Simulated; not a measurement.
**A spherical quantum dot from 23 to 29 electrons**

Which level does each new electron take in a Woods-Saxon well (radius 1.46 bohr*, depth 41.9 hartree*, edge 0.11 bohr*), and at which counts is the dot hardest to charge further? Each count tries a few candidate levels and keeps the lowest.

Program: a radial solver, version 2. Model: non-relativistic spin-polarised Kohn-Sham, r2SCAN, spherically averaged shells. All values are calculated.

## Step 1: The system

| Item | Value |
| --- | --- |
| well | a Woods-Saxon well (radius 1.46 bohr*, depth 41.9 hartree*, edge 0.11 bohr*) |
| functional | r2SCAN |
| levels | named by radial order: 1s, 1p, 1d, 2s, 1f and so on |
| units | effective atomic units, hartree* and bohr* |
| configuration carried in | 1s2 1p6 1d10 2s2 1f(up 2, down 0) (N = 22, energy -546.839570) |

## Step 2: Electron number 23

Candidate: add 1f up. Settings:

```ini
kind = woods-saxon
xc = R2SCAN
radius = 1.46  # bohr
depth = 41.9  # hartree
edge = 0.11  # bohr
z = 0  # e
electrons = 23
background = 0  # e
configuration = 1s2 1p6 1d10 2s2 1f(up 3, down 0)
```

Started as:

```
python run_model.py task.json out
```

task.json names the series; the program runs every candidate in turn, and a move starts from the lowest state found so far. In the records, mag is the spin moment and err the last SCF error; their hartree and bohr are effective units.

The program writes no log. Results of the run, from its result record (rounded, main fields):

```text
{
  "status": "converged",
  "energy_total [hartree]": -557.772342,
  "energy_kinetic [hartree]": 129.0018,
  "energy_external [hartree]": -906.265,
  "energy_hartree [hartree]": 244.0146,
  "energy_xc [hartree]": -24.52379,
  "energy_background [hartree]": 0.0,
  "orbitals [level, occupation, hartree, mean radius in bohr]": [
    ["1s up", 1, -17.947, 0.873071],
    ["1p up", 3, -16.2492, 0.960193],
    ["1d up", 5, -13.7308, 1.02432],
    ["2s up", 1, -10.9146, 0.742218],
    ["1f up", 3, -10.5372, 1.07672],
    ["1s down", 1, -17.8627, 0.86774],
    ["1p down", 3, -16.135, 0.957356],
    ["1d down", 5, -13.5918, 1.02297],
    ["2s down", 1, -10.8471, 0.745602]
  ],
  "r2_mean [bohr^2]": 1.02081,
  "mag [bohr magneton]": 3,
  "err": 8.7e-07
}
```

Candidate: add 1f down. Changed: configuration = 1s2 1p6 1d10 2s2 1f(up 2, down 1).

Result:

```text
{
  "status": "converged",
  "energy_total [hartree]": -557.667339,
  "energy_kinetic [hartree]": 128.994,
  "energy_external [hartree]": -906.2509,
  "energy_hartree [hartree]": 244.0067,
  "energy_xc [hartree]": -24.41714,
  "energy_background [hartree]": 0.0,
  "orbitals [level, occupation, hartree, mean radius in bohr]": [
    ["1s up", 1, -17.9207, 0.871439],
    ["1p up", 3, -16.2139, 0.95935],
    ["1d up", 5, -13.6884, 1.02393],
    ["2s up", 1, -10.8956, 0.74322],
    ["1f up", 2, -10.4894, 1.07658],
    ["1s down", 1, -17.8929, 0.869685],
    ["1p down", 3, -16.1762, 0.958419],
    ["1d down", 5, -13.6425, 1.02349],
    ["2s down", 1, -10.8733, 0.744318],
    ["1f down", 1, -10.4371, 1.07641]
  ],
  "r2_mean [bohr^2]": 1.020877,
  "mag [bohr magneton]": 1,
  "err": 4.4e-07
}
```

Candidate: add 2p up. Changed: configuration = 1s2 1p6 1d10 2s2 1f(up 2, down 0) 2p(up 1, down 0).

Result:

```text
{
  "status": "converged",
  "energy_total [hartree]": -554.171583,
  "energy_kinetic [hartree]": 130.3144,
  "energy_external [hartree]": -905.3368,
  "energy_hartree [hartree]": 245.191,
  "energy_xc [hartree]": -24.3402,
  "energy_background [hartree]": 0.0,
  "orbitals [level, occupation, hartree, mean radius in bohr]": [
    ["1s up", 1, -17.8856, 0.876129],
    ["1p up", 3, -16.1996, 0.96186],
    ["1d up", 5, -13.6886, 1.02589],
    ["2s up", 1, -10.8146, 0.746738],
    ["1f up", 2, -10.5034, 1.07811],
    ["2p up", 1, -6.89735, 0.863438],
    ["1s down", 1, -17.7688, 0.877094],
    ["1p down", 3, -16.0847, 0.961749],
    ["1d down", 5, -13.5679, 1.02515],
    ["2s down", 1, -10.6512, 0.743245]
  ],
  "r2_mean [bohr^2]": 1.011605,
  "mag [bohr magneton]": 3,
  "err": 5.7e-07
}
```

Candidate: move 1f up to 1f down: the same state as a run above.

Candidate: move 2s down to 1f up. Changed: configuration = 1s2 1p6 1d10 2s(up 1, down 0) 1f(up 4, down 0).

Result:

```text
{
  "status": "converged",
  "energy_total [hartree]": -557.498931,
  "energy_kinetic [hartree]": 131.0938,
  "energy_external [hartree]": -906.1327,
  "energy_hartree [hartree]": 242.3763,
  "energy_xc [hartree]": -24.83638,
  "energy_background [hartree]": 0.0,
  "orbitals [level, occupation, hartree, mean radius in bohr]": [
    ["1s up", 1, -18.1071, 0.860527],
    ["1p up", 3, -16.3518, 0.955715],
    ["1d up", 5, -13.8094, 1.02222],
    ["2s up", 1, -11.2755, 0.739683],
    ["1f up", 4, -10.6041, 1.07546],
    ["1s down", 1, -17.9061, 0.86613],
    ["1p down", 3, -16.1758, 0.953386],
    ["1d down", 5, -13.6089, 1.01989]
  ],
  "r2_mean [bohr^2]": 1.035631,
  "mag [bohr magneton]": 5,
  "err": 1.3e-07
}
```

Candidate: move 2s down to 1f down. Changed: configuration = 1s2 1p6 1d10 2s(up 1, down 0) 1f(up 3, down 1).

Result:

```text
{
  "status": "converged",
  "energy_total [hartree]": -557.321866,
  "energy_kinetic [hartree]": 131.0882,
  "energy_external [hartree]": -906.1088,
  "energy_hartree [hartree]": 242.3575,
  "energy_xc [hartree]": -24.65873,
  "energy_background [hartree]": 0.0,
  "orbitals [level, occupation, hartree, mean radius in bohr]": [
    ["1s up", 1, -18.0834, 0.858861],
    ["1p up", 3, -16.319, 0.954891],
    ["1d up", 5, -13.7699, 1.02185],
    ["2s up", 1, -11.2592, 0.740732],
    ["1f up", 3, -10.5599, 1.07535],
    ["1s down", 1, -17.9392, 0.868126],
    ["1p down", 3, -16.2201, 0.954543],
    ["1d down", 5, -13.6631, 1.02048],
    ["1f down", 1, -10.4356, 1.07449]
  ],
  "r2_mean [bohr^2]": 1.0358,
  "mag [bohr magneton]": 3,
  "err": 1.2e-07
}
```

| candidate | configuration | above the lowest (hartree*) |
| --- | --- | --- |
| add 1f up | 1s2 1p6 1d10 2s2 1f(up 3, down 0) | lowest |
| add 1f down | 1s2 1p6 1d10 2s2 1f(up 2, down 1) | 0.105 |
| add 2p up | 1s2 1p6 1d10 2s2 1f(up 2, down 0) 2p(up 1, down 0) | 3.60 |
| move 1f up to 1f down | 1s2 1p6 1d10 2s2 1f(up 2, down 1) | 0.105 |
| move 2s down to 1f up | 1s2 1p6 1d10 2s(up 1, down 0) 1f(up 4, down 0) | 0.273 |
| move 2s down to 1f down | 1s2 1p6 1d10 2s(up 1, down 0) 1f(up 3, down 1) | 0.450 |

Kept: 1s2 1p6 1d10 2s2 1f(up 3, down 0).

## Step 3: N = 24

Candidate: add 1f up. Settings:

```ini
kind = woods-saxon
xc = R2SCAN
radius = 1.46  # bohr
depth = 41.9  # hartree
edge = 0.11  # bohr
z = 0  # e
electrons = 24
background = 0  # e
configuration = 1s2 1p6 1d10 2s2 1f(up 4, down 0)
```

The program writes no log. Results of the run, from its result record (rounded, main fields):

```text
{
  "status": "converged",
  "energy_total [hartree]": -567.913412,
  "energy_kinetic [hartree]": 137.5628,
  "energy_external [hartree]": -943.6777,
  "energy_hartree [hartree]": 264.1127,
  "energy_xc [hartree]": -25.91118,
  "energy_background [hartree]": 0.0,
  "orbitals [level, occupation, hartree, mean radius in bohr]": [
    ["1s up", 1, -17.099, 0.877351],
    ["1p up", 3, -15.4202, 0.963348],
    ["1d up", 5, -12.9205, 1.02686],
    ["2s up", 1, -10.073, 0.74186],
    ["1f up", 4, -9.74478, 1.07888],
    ["1s down", 1, -16.9891, 0.870575],
    ["1p down", 3, -15.2728, 0.959787],
    ["1d down", 5, -12.7422, 1.02517],
    ["2s down", 1, -9.98843, 0.746039]
  ],
  "r2_mean [bohr^2]": 1.032969,
  "mag [bohr magneton]": 4,
  "err": 5.4e-07
}
```

Candidate: add 1f down. Changed: configuration = 1s2 1p6 1d10 2s2 1f(up 3, down 1).

Result:

```text
{
  "status": "converged",
  "energy_total [hartree]": -567.76257,
  "energy_kinetic [hartree]": 137.5511,
  "energy_external [hartree]": -943.6572,
  "energy_hartree [hartree]": 264.1016,
  "energy_xc [hartree]": -25.75803,
  "energy_background [hartree]": 0.0,
  "orbitals [level, occupation, hartree, mean radius in bohr]": [
    ["1s up", 1, -17.0737, 0.875836],
    ["1p up", 3, -15.3869, 0.962586],
    ["1d up", 5, -12.8809, 1.02651],
    ["2s up", 1, -10.0565, 0.742759],
    ["1f up", 3, -9.7007, 1.07877],
    ["1s down", 1, -17.0194, 0.872505],
    ["1p down", 3, -15.3141, 0.96084],
    ["1d down", 5, -12.7928, 1.02569],
    ["2s down", 1, -10.0148, 0.744779],
    ["1f down", 1, -9.60069, 1.07847]
  ],
  "r2_mean [bohr^2]": 1.033058,
  "mag [bohr magneton]": 2,
  "err": 7.2e-07
}
```

Candidate: add 2p up. Changed: configuration = 1s2 1p6 1d10 2s2 1f(up 3, down 0) 2p(up 1, down 0).

Result:

```text
{
  "status": "converged",
  "energy_total [hartree]": -564.279575,
  "energy_kinetic [hartree]": 138.8632,
  "energy_external [hartree]": -942.7327,
  "energy_hartree [hartree]": 265.2942,
  "energy_xc [hartree]": -25.70421,
  "energy_background [hartree]": 0.0,
  "orbitals [level, occupation, hartree, mean radius in bohr]": [
    ["1s up", 1, -17.0397, 0.88033],
    ["1p up", 3, -15.3723, 0.964969],
    ["1d up", 5, -12.8796, 1.02839],
    ["2s up", 1, -9.9743, 0.746447],
    ["1f up", 3, -9.71231, 1.08024],
    ["2p up", 1, -6.07281, 0.864303],
    ["1s down", 1, -16.8961, 0.879903],
    ["1p down", 3, -15.2229, 0.964164],
    ["1d down", 5, -12.7184, 1.02735],
    ["2s down", 1, -9.79269, 0.743756]
  ],
  "r2_mean [bohr^2]": 1.024116,
  "mag [bohr magneton]": 4,
  "err": 6.6e-07
}
```

Candidate: move 1f up to 1f down: the same state as a run above.

Candidate: move 2s down to 1f up. Changed: configuration = 1s2 1p6 1d10 2s(up 1, down 0) 1f(up 5, down 0).

Result:

```text
{
  "status": "converged",
  "energy_total [hartree]": -567.705378,
  "energy_kinetic [hartree]": 139.6561,
  "energy_external [hartree]": -943.5589,
  "energy_hartree [hartree]": 262.4644,
  "energy_xc [hartree]": -26.2669,
  "energy_background [hartree]": 0.0,
  "orbitals [level, occupation, hartree, mean radius in bohr]": [
    ["1s up", 1, -17.256, 0.864836],
    ["1p up", 3, -15.5204, 0.958847],
    ["1d up", 5, -12.9964, 1.02473],
    ["2s up", 1, -10.4321, 0.739194],
    ["1f up", 5, -9.80867, 1.07761],
    ["1s down", 1, -17.0313, 0.869028],
    ["1p down", 3, -15.3129, 0.955853],
    ["1d down", 5, -12.759, 1.02211]
  ],
  "r2_mean [bohr^2]": 1.047195,
  "mag [bohr magneton]": 6,
  "err": 1.3e-07
}
```

Candidate: move 2s down to 1f down. Changed: configuration = 1s2 1p6 1d10 2s(up 1, down 0) 1f(up 4, down 1).

Result:

```text
{
  "status": "converged",
  "energy_total [hartree]": -567.485703,
  "energy_kinetic [hartree]": 139.6468,
  "energy_external [hartree]": -943.5291,
  "energy_hartree [hartree]": 262.4426,
  "energy_xc [hartree]": -26.04604,
  "energy_background [hartree]": 0.0,
  "orbitals [level, occupation, hartree, mean radius in bohr]": [
    ["1s up", 1, -17.233, 0.863271],
    ["1p up", 3, -15.4891, 0.958092],
    ["1d up", 5, -12.9593, 1.0244],
    ["2s up", 1, -10.4179, 0.740158],
    ["1f up", 4, -9.76752, 1.07751],
    ["1s down", 1, -17.0646, 0.871013],
    ["1p down", 3, -15.3573, 0.957003],
    ["1d down", 5, -12.8131, 1.02269],
    ["1f down", 1, -9.59897, 1.07654]
  ],
  "r2_mean [bohr^2]": 1.047377,
  "mag [bohr magneton]": 4,
  "err": 1.3e-07
}
```

| candidate | configuration | above the lowest (hartree*) |
| --- | --- | --- |
| add 1f up | 1s2 1p6 1d10 2s2 1f(up 4, down 0) | lowest |
| add 1f down | 1s2 1p6 1d10 2s2 1f(up 3, down 1) | 0.151 |
| add 2p up | 1s2 1p6 1d10 2s2 1f(up 3, down 0) 2p(up 1, down 0) | 3.63 |
| move 1f up to 1f down | 1s2 1p6 1d10 2s2 1f(up 3, down 1) | 0.151 |
| move 2s down to 1f up | 1s2 1p6 1d10 2s(up 1, down 0) 1f(up 5, down 0) | 0.208 |
| move 2s down to 1f down | 1s2 1p6 1d10 2s(up 1, down 0) 1f(up 4, down 1) | 0.428 |

The series goes on from 1s2 1p6 1d10 2s2 1f(up 4, down 0).

From the same record, its empty bound levels (hartree) and its density (bohr, e/bohr³):

```text
empty: [["2p up", -6.1122], ["1g up", -5.9836], ["2d up", -1.7737], ["1f down", -9.5426], ["2p down", -6.0132], ["1g down", -5.7621], ["2d down", -1.6392]]
r: [0.04065, 0.1428, 0.245, 0.3471, 0.4493, 0.5514, 0.6536, 0.7557, 0.8579, 0.9601, 1.062, 1.164, 1.267, 1.369, 1.471, 1.573, 1.675, 1.777, 1.879, 1.982]
n: [3.147, 2.991, 2.709, 2.397, 2.173, 2.143, 2.351, 2.734, 3.101, 3.199, 2.841, 2.066, 1.165, 0.4963, 0.1593, 0.041, 0.00931, 0.002011, 0.0004315, 9.264e-05]
```

## Step 4: N = 25

Candidate: add 1f up. Settings:

```ini
kind = woods-saxon
xc = R2SCAN
radius = 1.46  # bohr
depth = 41.9  # hartree
edge = 0.11  # bohr
z = 0  # e
electrons = 25
background = 0  # e
configuration = 1s2 1p6 1d10 2s2 1f(up 5, down 0)
```

The program writes no log. Results of the run, from its result record (rounded, main fields):

```text
{
  "status": "converged",
  "energy_total [hartree]": -577.261625,
  "energy_kinetic [hartree]": 146.0776,
  "energy_external [hartree]": -980.992,
  "energy_hartree [hartree]": 284.9925,
  "energy_xc [hartree]": -27.33972,
  "energy_background [hartree]": 0.0,
  "orbitals [level, occupation, hartree, mean radius in bohr]": [
    ["1s up", 1, -16.2525, 0.88152],
    ["1p up", 3, -14.592, 0.966423],
    ["1d up", 5, -12.11, 1.02934],
    ["2s up", 1, -9.2316, 0.741566],
    ["1f up", 5, -8.95154, 1.081],
    ["1s down", 1, -16.1178, 0.873409],
    ["1p down", 3, -14.4129, 0.96221],
    ["1d down", 5, -11.8948, 1.02736],
    ["2s down", 1, -9.13195, 0.74644]
  ],
  "r2_mean [bohr^2]": 1.04447,
  "mag [bohr magneton]": 5,
  "err": 6.3e-07
}
```

Candidate: add 1f down. Changed: configuration = 1s2 1p6 1d10 2s2 1f(up 4, down 1).

Result:

```text
{
  "status": "converged",
  "energy_total [hartree]": -577.068239,
  "energy_kinetic [hartree]": 146.0623,
  "energy_external [hartree]": -980.9655,
  "energy_hartree [hartree]": 284.9784,
  "energy_xc [hartree]": -27.14344,
  "energy_background [hartree]": 0.0,
  "orbitals [level, occupation, hartree, mean radius in bohr]": [
    ["1s up", 1, -16.2282, 0.880101],
    ["1p up", 3, -14.5603, 0.965726],
    ["1d up", 5, -12.0728, 1.02903],
    ["2s up", 1, -9.21716, 0.742384],
    ["1f up", 4, -8.91044, 1.08091],
    ["1s down", 1, -16.1484, 0.875329],
    ["1p down", 3, -14.4543, 0.963255],
    ["1d down", 5, -11.9454, 1.02787],
    ["2s down", 1, -9.15835, 0.745196],
    ["1f down", 1, -8.76636, 1.0805]
  ],
  "r2_mean [bohr^2]": 1.044576,
  "mag [bohr magneton]": 3,
  "err": 9.5e-07
}
```

Candidate: add 2p up. Changed: configuration = 1s2 1p6 1d10 2s2 1f(up 4, down 0) 2p(up 1, down 0).

Result:

```text
{
  "status": "converged",
  "energy_total [hartree]": -573.595845,
  "energy_kinetic [hartree]": 147.3656,
  "energy_external [hartree]": -980.0301,
  "energy_hartree [hartree]": 286.1789,
  "energy_xc [hartree]": -27.11035,
  "energy_background [hartree]": 0.0,
  "orbitals [level, occupation, hartree, mean radius in bohr]": [
    ["1s up", 1, -16.1952, 0.884415],
    ["1p up", 3, -14.5456, 0.967994],
    ["1d up", 5, -12.0705, 1.03083],
    ["2s up", 1, -9.13438, 0.746217],
    ["1f up", 4, -8.9201, 1.08233],
    ["2p up", 1, -5.2485, 0.865218],
    ["1s down", 1, -16.0259, 0.882706],
    ["1p down", 3, -14.3636, 0.96657],
    ["1d down", 5, -11.8712, 1.02953],
    ["2s down", 1, -8.93638, 0.744237]
  ],
  "r2_mean [bohr^2]": 1.035943,
  "mag [bohr magneton]": 5,
  "err": 7.9e-07
}
```

Candidate: move 1f up to 1f down: the same state as a run above.

Candidate: move 2s down to 1f up. Changed: configuration = 1s2 1p6 1d10 2s(up 1, down 0) 1f(up 6, down 0).

Result:

```text
{
  "status": "converged",
  "energy_total [hartree]": -577.116142,
  "energy_kinetic [hartree]": 148.172,
  "energy_external [hartree]": -980.8865,
  "energy_hartree [hartree]": 283.3343,
  "energy_xc [hartree]": -27.73595,
  "energy_background [hartree]": 0.0,
  "orbitals [level, occupation, hartree, mean radius in bohr]": [
    ["1s up", 1, -16.4066, 0.869049],
    ["1p up", 3, -14.6899, 0.961906],
    ["1d up", 5, -12.1837, 1.02718],
    ["2s up", 1, -9.58923, 0.738756],
    ["1f up", 6, -9.01282, 1.07972],
    ["1s down", 1, -16.159, 0.871922],
    ["1p down", 3, -14.4523, 0.95831],
    ["1d down", 5, -11.9112, 1.02431]
  ],
  "r2_mean [bohr^2]": 1.05815,
  "mag [bohr magneton]": 7,
  "err": 1.5e-07
}
```

Candidate: move 2s down to 1f down. Changed: configuration = 1s2 1p6 1d10 2s(up 1, down 0) 1f(up 5, down 1).

Result:

```text
{
  "status": "converged",
  "energy_total [hartree]": -576.856611,
  "energy_kinetic [hartree]": 148.1593,
  "energy_external [hartree]": -980.851,
  "energy_hartree [hartree]": 283.3098,
  "energy_xc [hartree]": -27.47468,
  "energy_background [hartree]": 0.0,
  "orbitals [level, occupation, hartree, mean radius in bohr]": [
    ["1s up", 1, -16.3843, 0.867569],
    ["1p up", 3, -14.66, 0.961209],
    ["1d up", 5, -12.1485, 1.02689],
    ["2s up", 1, -9.57675, 0.739647],
    ["1f up", 5, -8.97418, 1.07964],
    ["1s down", 1, -16.1925, 0.873898],
    ["1p down", 3, -14.4968, 0.959453],
    ["1d down", 5, -11.9654, 1.02489],
    ["1f down", 1, -8.76449, 1.07858]
  ],
  "r2_mean [bohr^2]": 1.058343,
  "mag [bohr magneton]": 5,
  "err": 1.4e-07
}
```

| candidate | configuration | above the lowest (hartree*) |
| --- | --- | --- |
| add 1f up | 1s2 1p6 1d10 2s2 1f(up 5, down 0) | lowest |
| add 1f down | 1s2 1p6 1d10 2s2 1f(up 4, down 1) | 0.193 |
| add 2p up | 1s2 1p6 1d10 2s2 1f(up 4, down 0) 2p(up 1, down 0) | 3.67 |
| move 1f up to 1f down | 1s2 1p6 1d10 2s2 1f(up 4, down 1) | 0.193 |
| move 2s down to 1f up | 1s2 1p6 1d10 2s(up 1, down 0) 1f(up 6, down 0) | 0.145 |
| move 2s down to 1f down | 1s2 1p6 1d10 2s(up 1, down 0) 1f(up 5, down 1) | 0.405 |

The series goes on from 1s2 1p6 1d10 2s2 1f(up 5, down 0).

(Part 1 of 2 ends here.)
